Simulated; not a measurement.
# Be2ZnO3: one candidate of a structure search, part 2 of 3

The task: take a trial cell of Be2ZnO3 to zero force and stress.

DFT PBE, scalar-relativistic, plane waves, PAW.

### Step 4. A loose first relaxation

File input.yaml:

```yaml
crystal:
  lattice:
    - [4.34036262, 0.0, 0.0]
    - [0.0, 4.34036262, 0.0]
    - [0.0, 0.0, 3.5735423]
  atoms:
    - { symbol: Be, position: [0.5, 0.0, 0.1142669] }
    - { symbol: Be, position: [0.0, 0.5, 0.1142669] }
    - { symbol: Zn, position: [0.5, 0.5, 0.83211394] }
    - { symbol: O, position: [0.5, 0.0, 0.67122752], spin: 1.0 }
    - { symbol: O, position: [0.0, 0.5, 0.67122752], spin: 1.0 }
    - { symbol: O, position: [0.0, 0.0, 0.06765529], spin: 1.0 }
basis:
  ecutwfc: 420
kpoints:
  mp_grid: { grid: [4, 4, 6] }
hamiltonian:
  xc: pbe
scf:
  occupations: { method: gaussian, width: 0.1 }
  lower_state_search: "off"
output:
  forces: true
  stress: true
  eigenvalues: true
  populations: true
magnetization:
  spin_polarized: true
relax:
  adjacent_minimum: "off"
  f_tol: 0.04
  max_steps: 70
  cell: { stress_tol: 0.4 }
```

Started as:

```bash
> dft run input.yaml --threads 1 --pin off --max-ram 2560MiB --backend cpu --events-out ev --progress --plain --runs-dir out
```

Log:

```text
Warning: RAYON_NUM_THREADS=1 ignored (pool sized by the plan → 1); use --threads N
Engine: dft, x86_64-unknown-linux-gnu
Pseudopotentials: kind: paw
Pseudopotential: Be, paw, valence charge 2, recommended cutoff 420 eV (normal), Be.paw
Pseudopotential: Zn, paw, valence charge 12, recommended cutoff 420 eV (normal), Zn.paw
Pseudopotential: O, paw, valence charge 6, recommended cutoff 420 eV (normal), O.paw
Functional definition: PBE
  parameter kappa = 0.804
  parameter beta = 0.06672455060314922
  exchange = pbe_x(kappa = kappa, mu = beta*pi^2/3)
  correlation = pbe_c(beta = beta)
Crystal: 6 atoms, lattice volume = 67.321 Å³
Basis set: ecut = 420 eV, 1307 PW (Γ), exchange–correlation on 60×60×48 points (8 copies of the dense FFT grid, shifted against one another)
Bands: 25, of which v1, the nominal top of the filled ones, is band 17 counted from 1 (16 counted from 0)
Symmetry: 8 space group operations
Space group: P4mm (ITA 99), of the structure as read, at distance tolerance 4.1e-5 Å
Magnetic group: BNS 99.163 (UNI 823), of the structure as read, at distance tolerance 4.1e-5 Å
k-points: 24 of 96 (time reversal used)
Non-local potential: Be, projectors of the file, l = 0: 2, l = 1: 2, l = 2: 1
Non-local potential: Zn, projectors of the file, l = 0: 2, l = 1: 2, l = 2: 3, l = 3: 1
Non-local potential: O, projectors of the file, l = 0: 2, l = 1: 2, l = 2: 1
PAW form: soft (Blöchl's): semilocal exchange-correlation on the pseudo side does not see the compensation charge
PAW one-centre angular grid: Be, 110 points (default); XC on 64 Gauss nodes
PAW one-centre angular grid: Zn, 590 points (default); XC on 64 Gauss nodes
PAW one-centre angular grid: O, 110 points (default); XC on 64 Gauss nodes
Initial density: superposition of atomic densities (chi_scale 0.1, normalization cell, long waves kept (reshape's long-wave potential 0.20 eV rms))
Starting moments: Σ|m| = 3 μB on 3 of 6 sites
Initial wavefunctions: pseudopotential atomic-orbital guess
Functional: x = pbe(κ = 0.804, μ = 0.2195149727645171), c = pbe(β = 0.06672455060314922)
SCF iter   1: F=—  HF=-5205.147189 eV  |F-HF|=—  |Δ(HF+E_count)|=         —  Δρ=8.37e-2 (↑5.75e-2 ↓8.37e-2)  dr2=1.02e1  dr2_m=9.61e-1  M=1.888 μB ∫|m|=2.092 μB  β_m=0.30  ethr=3.10e-3  ⟨swp⟩=6.1  Hψ=5972  notcnv=0  defer=2
preconditioner: auto → Kerker (q_TF=auto, 2.435 Å⁻¹)  [metal: Δε(μ)=0.009 eV  Ē_g=14.392 eV  σ=0.100 eV  W_gap=0.05  n_scr=18 (ndim 8)  ℏωp=26.4 eV  f_vac=0.000  D(μ)=3.27/eV (n_scr^D=30)]
spin=Collinear: Kerker preconditioning applied to the charge; magnetization (m = ρ↑ − ρ↓) channel mixes plain (no charge-response kernel on spin).
SCF iter   2: F=—  HF=-5203.653417 eV  |F-HF|=—  |Δ(HF+E_count)|=    1.49e0  Δρ=3.90e-2 (↑3.90e-2 ↓3.80e-2)  dr2=1.81e0  dr2_m=4.30e-1  M=1.460 μB ∫|m|=1.680 μB  β_m=0.30  ethr=3.10e-3  ⟨swp⟩=2.0  Hψ=2535  notcnv=0  defer=148
SCF iter   3: F=—  HF=-5203.372891 eV  |F-HF|=—  |Δ(HF+E_count)|=   2.81e-1  Δρ=2.92e-2 (↑2.50e-2 ↓2.92e-2)  dr2=7.34e-1  dr2_m=3.04e-1  M=1.348 μB ∫|m|=1.552 μB  β_m=0.30  ethr=3.10e-3  ⟨swp⟩=2.0  Hψ=1810  notcnv=0  defer=144
SCF iter   4: F=—  HF=-5203.203918 eV  |F-HF|=—  |Δ(HF+E_count)|=   1.69e-1  Δρ=2.06e-2 (↑1.94e-2 ↓2.06e-2)  dr2=1.07e-1  dr2_m=2.23e-1  M=1.090 μB ∫|m|=1.317 μB  β_m=0.30  ethr=2.16e-3  ⟨swp⟩=2.1  Hψ=1967  notcnv=0  defer=144
SCF iter   5: F=—  HF=-5203.253427 eV  |F-HF|=—  |Δ(HF+E_count)|=   4.95e-2  Δρ=1.62e-2 (↑1.61e-2 ↓1.62e-2)  dr2=4.55e-2  dr2_m=1.50e-1  M=1.037 μB ∫|m|=1.255 μB  β_m=0.30  ethr=3.14e-4  ⟨swp⟩=2.1  Hψ=2508  notcnv=0  defer=138
SCF iter   6: F=—  HF=-5203.295332 eV  |F-HF|=—  |Δ(HF+E_count)|=   4.19e-2  Δρ=1.35e-2 (↑1.35e-2 ↓1.32e-2)  dr2=2.08e-2  dr2_m=1.03e-1  M=0.922 μB ∫|m|=1.141 μB  β_m=0.30  ethr=1.34e-4  ⟨swp⟩=2.2  Hψ=1732  notcnv=0  defer=138
SCF iter   7: F=—  HF=-5203.311300 eV  |F-HF|=—  |Δ(HF+E_count)|=   1.60e-2  Δρ=1.05e-2 (↑1.02e-2 ↓1.05e-2)  dr2=2.36e-3  dr2_m=6.51e-2  M=0.903 μB ∫|m|=1.110 μB  β_m=0.30  ethr=6.11e-5  ⟨swp⟩=1.0  Hψ=1588  notcnv=0  defer=138
SCF iter   8: F=—  HF=-5203.325956 eV  |F-HF|=—  |Δ(HF+E_count)|=   1.47e-2  Δρ=8.77e-3 (↑8.08e-3 ↓8.77e-3)  dr2=2.07e-3  dr2_m=4.31e-2  M=0.867 μB ∫|m|=1.070 μB  β_m=0.30  ethr=6.94e-6  ⟨swp⟩=2.0  Hψ=1774  notcnv=0  defer=138
Mixer restart at iter 8: flushing history
spin-set hold released at iteration 8 (site moments contracting): the magnetisation degrees of freedom join the quasi-Newton model from the next iteration; the mixer history was flushed
SCF iter   9: F=—  HF=-5203.335573 eV  |F-HF|=—  |Δ(HF+E_count)|=   9.62e-3  Δρ=7.13e-3 (↑6.56e-3 ↓7.13e-3)  dr2=1.38e-3  dr2_m=2.84e-2  M=0.834 μB ∫|m|=1.039 μB  β_m=0.54  ethr=6.08e-6  ⟨swp⟩=2.2  Hψ=1810  notcnv=0  defer=138
SCF iter  10: F=—  HF=-5203.354742 eV  |F-HF|=—  |Δ(HF+E_count)|=   1.92e-2  Δρ=4.02e-3 (↑1.98e-3 ↓4.02e-3)  dr2=1.56e-2  dr2_m=2.84e-3  M=0.759 μB ∫|m|=0.973 μB  β_m=0.49  ethr=4.06e-6  ⟨swp⟩=2.1  Hψ=1903  notcnv=0  defer=138
SCF iter  11: F=—  HF=-5203.354353 eV  |F-HF|=—  |Δ(HF+E_count)|=   3.89e-4  Δρ=6.94e-4 (↑6.35e-4 ↓6.94e-4)  dr2=3.18e-4  dr2_m=1.64e-4  M=0.716 μB ∫|m|=0.936 μB  β_m=0.72  ethr=4.06e-6  ⟨swp⟩=2.0  Hψ=2093  notcnv=0  defer=140
SCF iter  12: F=—  HF=-5203.354662 eV  |F-HF|=—  |Δ(HF+E_count)|=   3.08e-4  Δρ=6.07e-4 (↑2.43e-4 ↓6.07e-4)  dr2=3.95e-4  dr2_m=5.18e-5  M=0.715 μB ∫|m|=0.937 μB  β_m=0.76  ethr=9.36e-7  ⟨swp⟩=2.0  Hψ=1786  notcnv=0  defer=140
SCF iter  13: F=—  HF=-5203.354671 eV  |F-HF|=—  |Δ(HF+E_count)|=   9.94e-6  Δρ=1.47e-4 (↑9.91e-5 ↓1.47e-4)  dr2=3.83e-5  dr2_m=3.26e-6  M=0.712 μB ∫|m|=0.937 μB  β_m=0.83  ethr=9.36e-7  ⟨swp⟩=2.2  Hψ=1569  notcnv=0  defer=140
SCF iter  14: F=—  HF=-5203.354271 eV  |F-HF|=—  |Δ(HF+E_count)|=   4.01e-4  Δρ=4.37e-5 (↑3.77e-5 ↓4.37e-5)  dr2=2.92e-6  dr2_m=3.59e-7  M=0.710 μB ∫|m|=0.937 μB  β_m=0.92  ethr=1.13e-7  ⟨swp⟩=2.1  Hψ=1622  notcnv=0  defer=140
SCF iter  15: F=—  HF=-5203.354273 eV  |F-HF|=—  |Δ(HF+E_count)|=   2.72e-6  Δρ=3.99e-5 (↑3.77e-5 ↓3.99e-5)  dr2=2.22e-6  dr2_m=9.56e-8  M=0.710 μB ∫|m|=0.937 μB  β_m=0.92  ethr=8.58e-9  ⟨swp⟩=2.0  Hψ=1694  notcnv=0  defer=140
SCF iter  16: F=—  HF=-5203.354273 eV  |F-HF|=—  |Δ(HF+E_count)|=   7.47e-7  Δρ=1.90e-5 (↑7.39e-6 ↓1.90e-5)  dr2=2.99e-7  dr2_m=5.51e-8  M=0.709 μB ∫|m|=0.938 μB  β_m=0.96  ethr=6.54e-9  ⟨swp⟩=2.0  Hψ=1613  notcnv=0  defer=140
iter 17 did not close the SCF: its close was put off for a magnetic moment that had not settled (scf_convergence_deferred on its scf_iter line)
SCF iter  17: F=-5203.354273 eV  HF=-5203.354273 eV  |F-HF|=6.16e-8  |Δ(HF+E_count)|=   5.92e-8  Δρ=9.42e-6 (↑2.88e-6 ↓9.42e-6)  dr2=9.45e-8  dr2_m=1.16e-8  M=0.709 μB ∫|m|=0.938 μB  β_m=0.98  ethr=2.94e-10  ⟨swp⟩=9.6  Hψ=5642  notcnv=0
iter 18 did not close the SCF: its close was put off until two iterations running show no level that it waits for move by more than its bar (scf_convergence_deferred on its scf_iter line)
SCF iter  18: F=-5203.354273 eV  HF=-5203.354273 eV  |F-HF|=1.24e-8  |Δ(HF+E_count)|=   3.25e-9  Δρ=3.42e-6 (↑2.28e-6 ↓3.42e-6)  dr2=1.49e-8  dr2_m=1.15e-9  M=0.709 μB ∫|m|=0.938 μB  β_m=0.96  ethr=2.78e-10  ⟨swp⟩=2.0  Hψ=3759  notcnv=0
SCF iter  19: F=-5203.354273 eV  HF=-5203.354273 eV  |F-HF|=9.70e-10  |Δ(HF+E_count)|=   1.16e-9  Δρ=8.56e-7 (↑4.13e-7 ↓8.56e-7)  dr2=1.21e-9  dr2_m=1.43e-10  M=0.709 μB ∫|m|=0.938 μB  ethr=4.38e-11  ⟨swp⟩=1.4  Hψ=3175  notcnv=0
SCF 1 converged in 19 iterations: F = -5203.354273 eV  dr2 = 1.21e-9
relax step   1: F+E_penalty+E_count = -5203.35427270 eV  Δ(F+E_penalty+E_count) = +0.000e0 eV  max|allowed force component| = 2.087e0 eV/Å  Δτ_max = 0.0000 Å  P = -16.056 GPa  Ω = 67.321 Å³  (19 SCF iters, dr2 threshold 1.00e-7 eV, accepted)
[... from here on, the SCF cycles and remarks between the steps are left out ...]
relax step   2: F+E_penalty+E_count = -5204.53509808 eV  Δ(F+E_penalty+E_count) = -1.181e0 eV  max|allowed force component| = 1.771e0 eV/Å  Δτ_max = 0.1941 Å  P = -12.748 GPa  Ω = 62.617 Å³  energy of the carried Pulay correction = +1.778e-2 eV  (12 SCF iters, dr2 threshold 6.00e-7 eV, accepted)
relax step   3: F+E_penalty+E_count = -5205.40286194 eV  Δ(F+E_penalty+E_count) = -8.678e-1 eV  max|allowed force component| = 1.324e0 eV/Å  Δτ_max = 0.1223 Å  P = -6.491 GPa  Ω = 57.853 Å³  energy of the carried Pulay correction = +3.715e-2 eV  (12 SCF iters, dr2 threshold 6.00e-7 eV, accepted)
relax step   4: F+E_penalty+E_count = -5205.71677232 eV  Δ(F+E_penalty+E_count) = -3.139e-1 eV  max|allowed force component| = 5.397e-1 eV/Å  Δτ_max = 0.2000 Å  P = -1.854 GPa  Ω = 56.244 Å³  energy of the carried Pulay correction = +4.403e-2 eV  (11 SCF iters, dr2 threshold 6.00e-7 eV, accepted)
relax step   5: F+E_penalty+E_count = -5205.76728253 eV  Δ(F+E_penalty+E_count) = -5.051e-2 eV  max|allowed force component| = 1.708e-2 eV/Å  Δτ_max = 0.1441 Å  P = -0.073 GPa  Ω = 55.667 Å³  energy of the carried Pulay correction = +4.654e-2 eV  (10 SCF iters, dr2 threshold 6.00e-7 eV, accepted)
relax step   6: F+E_penalty+E_count = -5205.74960590 eV  Δ(F+E_penalty+E_count) = +1.768e-2 eV  max|allowed force component| = 1.692e-2 eV/Å  Δτ_max = 0.0000 Å  P = -0.645 GPa  Ω = 55.667 Å³  stress off target by 7.02e-1 GPa  SCF on the basis re-selected at this cell (its energy is not comparable with the rows above)  (7 SCF iters)
relax step   7: F+E_penalty+E_count = -5205.75165858 eV  Δ(F+E_penalty+E_count) = -2.053e-3 eV  max|allowed force component| = 7.285e-4 eV/Å  Δτ_max = 0.0046 Å  P = -0.060 GPa  Ω = 55.390 Å³  energy of the carried Pulay correction = +1.304e-3 eV  (6 SCF iters, dr2 threshold 6.00e-7 eV, accepted)
relax step   8: F+E_penalty+E_count = -5205.75031519 eV  Δ(F+E_penalty+E_count) = +1.343e-3 eV  max|allowed force component| = 6.897e-4 eV/Å  Δτ_max = 0.0000 Å  P = -0.089 GPa  Ω = 55.390 Å³  stress off target by 1.86e-1 GPa  SCF on the basis re-selected at this cell (its energy is not comparable with the rows above)  (5 SCF iters)
basis re-selected at this cell: Δ(F+E_penalty+E_count) = +1.343e-3 eV, ΔP = -0.028 GPa vs the last step (what re-selecting the basis moved, of the pressure what is left beyond the Pulay correction that the steps carried, after the strain that the cell walked since its last selection, with what the two solves' SCF thresholds leave and, on support functions, any second-order correction that the steps lacked; it is no measure of the basis error at this ecutwfc). This SCF's stress stands 1.86e-1 GPa from its target on what of the cell is left free (relax.cell.stress_tol is 4.00e-1 GPa) and its largest allowed force component is 6.90e-4 eV/Å (relax.f_tol is 4.00e-2 eV/Å): within both
SCF converged after 5 iterations
Magnetization: 0.9003 μB (17.4501 up, 16.5499 down)
Absolute magnetization: 0.9667 μB (∫|ρ↑−ρ↓|, with the PAW one-centre terms)
Spin contamination: 0.0180 ħ² per cell (⟨S²⟩ above its minimum at these occupations)
Per-site moments (μB) at R_I (Å): [(-0.002507908968388986, 0.6481058715956798), (-0.002507908968389113, 0.6481058715956798), (0.0017447763142708383, 0.8659278806180704), (0.051585648012637896, 0.6481058715956798), (0.05158564801263792, 0.6481058715956798), (0.7087840907593982, 0.8659278761394)]
Free energy (F): -5205.750315 eV
Harris-Foulkes:  -5205.750315 eV  (|F-HF|=5.48e-10)
Internal energy: -5205.741734 eV  (E = F + TS)
E sigma→0 (E₀):  -5205.746024 eV
Entropy (-TS):   -0.008582 eV (-1.430 meV/atom)
Fermi energy:    7.350885 eV
--- Per-component energies (eV) ---
  E_band       = -0.868497
  E_kinetic    = 693.455321
  E_local      = -2766.999436  (includes V_loc(G=0)·N_el)
  E_nonlocal   = 769.920222
  E_hartree    = 1092.043589
  E_xc         = -395.311232
  E_vxc        = -372.476130  (∫ρ·V_xc dr)
  E_paw        = -2422.275824  (= ΣΔE_a)
  E_vpaw       = -508.862828  (= ΣTr[D̂ρ^β])
  E_aug_tail   = 0.006878  (compensation charges beyond the density's cutoff)
  E_ewald      = -2176.581252
  E_smearing   = -0.008582  (= −TS)
  E_closure    = 0.000000  (closes the sum)
  Σ components = -5205.750315   (vs F -5205.750315, Δ=0.00e0)
--- Forces (eV/Å), atoms counted from 1 ---
  atom   1  Be     0.00000000     0.00000000    -0.00033493
  atom   2  Be     0.00000000     0.00000000    -0.00033493
  atom   3  Zn     0.00000000    -0.00000000    -0.00066404
  atom   4  O     -0.00000000     0.00000000     0.00068212
  atom   5  O     -0.00000000     0.00000000     0.00068212
  atom   6  O      0.00000000     0.00000000    -0.00007558
  max |Σ_I F_I| component: 4.52e-5 eV/Å
--- Stress (GPa, compression-positive) ---
       -0.185518       0.000000      -0.000000
        0.000000      -0.185518       0.000000
       -0.000000       0.000000       0.104794
  P = ⅓ Tr σ = -0.0887 GPa (-0.887 kbar)
--- Band table (eV; the first three rows and the last of 48) ---
  k-point 0 ↑: bands = ["-12.4709", "-11.2685", "-9.6644", "0.0276", "0.4922", "0.4922", "0.6283", "0.7120", "0.7248", "0.7248", "0.9912", "1.4822", "3.2755", "3.2755", "4.8937", "5.2690", "6.5459", "6.5459", "13.7266", "13.7266", "15.5631", "16.2852", "17.5428", "18.1901", "18.8808"]
  k-point 1 ↑: bands = ["-12.3884", "-11.3056", "-9.7741", "0.0489", "0.3450", "0.3450", "0.6361", "0.7595", "0.9868", "1.0946", "1.0946", "1.5494", "3.4153", "3.4153", "4.8024", "5.5852", "6.2239", "6.2239", "13.2586", "13.2586", "14.3607", "16.8144", "17.5280", "17.9091", "19.8492"]
  k-point 2 ↑: bands = ["-12.2009", "-11.3787", "-10.0162", "0.2139", "0.2245", "0.2245", "0.6518", "0.7679", "0.9872", "1.6723", "1.8122", "1.8122", "3.6998", "3.6998", "4.2698", "5.4231", "5.4231", "6.9437", "11.6203", "12.3591", "12.3591", "18.2978", "18.6312", "18.8621", "18.8621"]
  k-point 23 ↓: bands = ["-11.5366", "-11.5366", "-8.8287", "-0.6301", "-0.6301", "-0.4867", "-0.3643", "0.2638", "1.6085", "1.6085", "1.6766", "3.1286", "4.7584", "5.7195", "5.7884", "6.1694", "6.1694", "8.1890", "13.1884", "14.2814", "15.7367", "15.9727", "15.9727", "16.0952", "16.0952"]
--- Relaxed structure (6 steps of the walk, 6 accepted, 2 SCFs on fresh bases) ---
  F+E_penalty+E_count = -5205.75031519 eV   max|allowed force component| = 6.897e-4 eV/Å   (the final SCF, on the basis selected at the relaxed cell)
  cell:  # Å, volume = 55.3905 Å³
    - [4.198438187260002, -4.109725771154644e-34, -3.082294328365983e-33]
    - [-4.109725771154644e-34, 4.198438187260002, 0.0]
    - [-2.537739384426348e-33, 0.0, 3.142387354482644]
  atoms:
    - { symbol: Be, position: [0.5, 9.572545593770932e-69, 0.16178680818952101] }
    - { symbol: Be, position: [4.030507400673678e-34, 0.5, 0.16178680818952101] }
    - { symbol: Zn, position: [0.5, 0.5, 0.6618459930331148] }
    - { symbol: O, position: [0.5, 3.915584583064544e-68, 0.6617779207051623] }
    - { symbol: O, position: [1.8118794736973424e-34, 0.5, 0.6617779207051623] }
    - { symbol: O, position: [-6.286112459766283e-35, 0.0, 0.16178261917751816] }
--- Löwdin populations: 6 sites ---
  site symbol       q [e]    m [muB]
     0     Be      0.5353    -0.0074
     1     Be      0.5353    -0.0074
     2     Zn     10.7793     0.0023
     3      O      7.2153     0.0627
     4      O      7.2153     0.0627
     5      O      6.7727     0.8003
  spilling = 0.027847 (of n_electrons = 34.000000)
```

It took 23 s on 1 thread of AMD EPYC 9R45 (Zen 5), shared host; peak memory 0.47 GiB.

Step by step:

```
step  E - E(step 1) (eV/cell)  largest force component (eV/Å)  pressure (GPa)  volume (Å³)
   1                   0.0000                          2.0875          -16.06        67.32
   2                  -1.1808                          1.7714          -12.75        62.62
   3                  -2.0486                          1.3244           -6.49        57.85
   4                  -2.3625                          0.5397           -1.85        56.24
   5                  -2.4130                          0.0171           -0.07        55.67
   6                  -2.3953                          0.0169           -0.65        55.67
   7                  -2.3974                          0.0007           -0.06        55.39
   8                  -2.3960                          0.0007           -0.09        55.39
```

Step 1 is the start. Steps 6, 8 each repeat the geometry before them on a plane-wave basis chosen anew, so the energy can jump there without any move.

|  | before | after | change |
| --- | --- | --- | --- |
| a (Å) | 4.340 | 4.198 | -3.3 % |
| b (Å) | 4.340 | 4.198 | -3.3 % |
| c (Å) | 3.574 | 3.142 | -12.1 % |
| volume (Å³/atom) | 11.22 | 9.23 | -17.7 % |
| shortest distance (Å) | 1.583 | 1.571 | -0.8 % |
| space group (0.01 Å) | P4mm | P4/mmm | changed |

By site:

```
atom  moment in the atom's sphere (μB)  Löwdin electrons
 Be1                              0.00              0.54
 Be2                              0.00              0.54
 Zn3                              0.00             10.78
  O4                              0.05              7.22
  O5                              0.05              7.22
  O6                              0.71              6.77
```

The Löwdin counts miss 0.95 of the 34 electrons, which the atomic orbitals do not span, so they are no charges.

(Continued in part 3 of 3.)
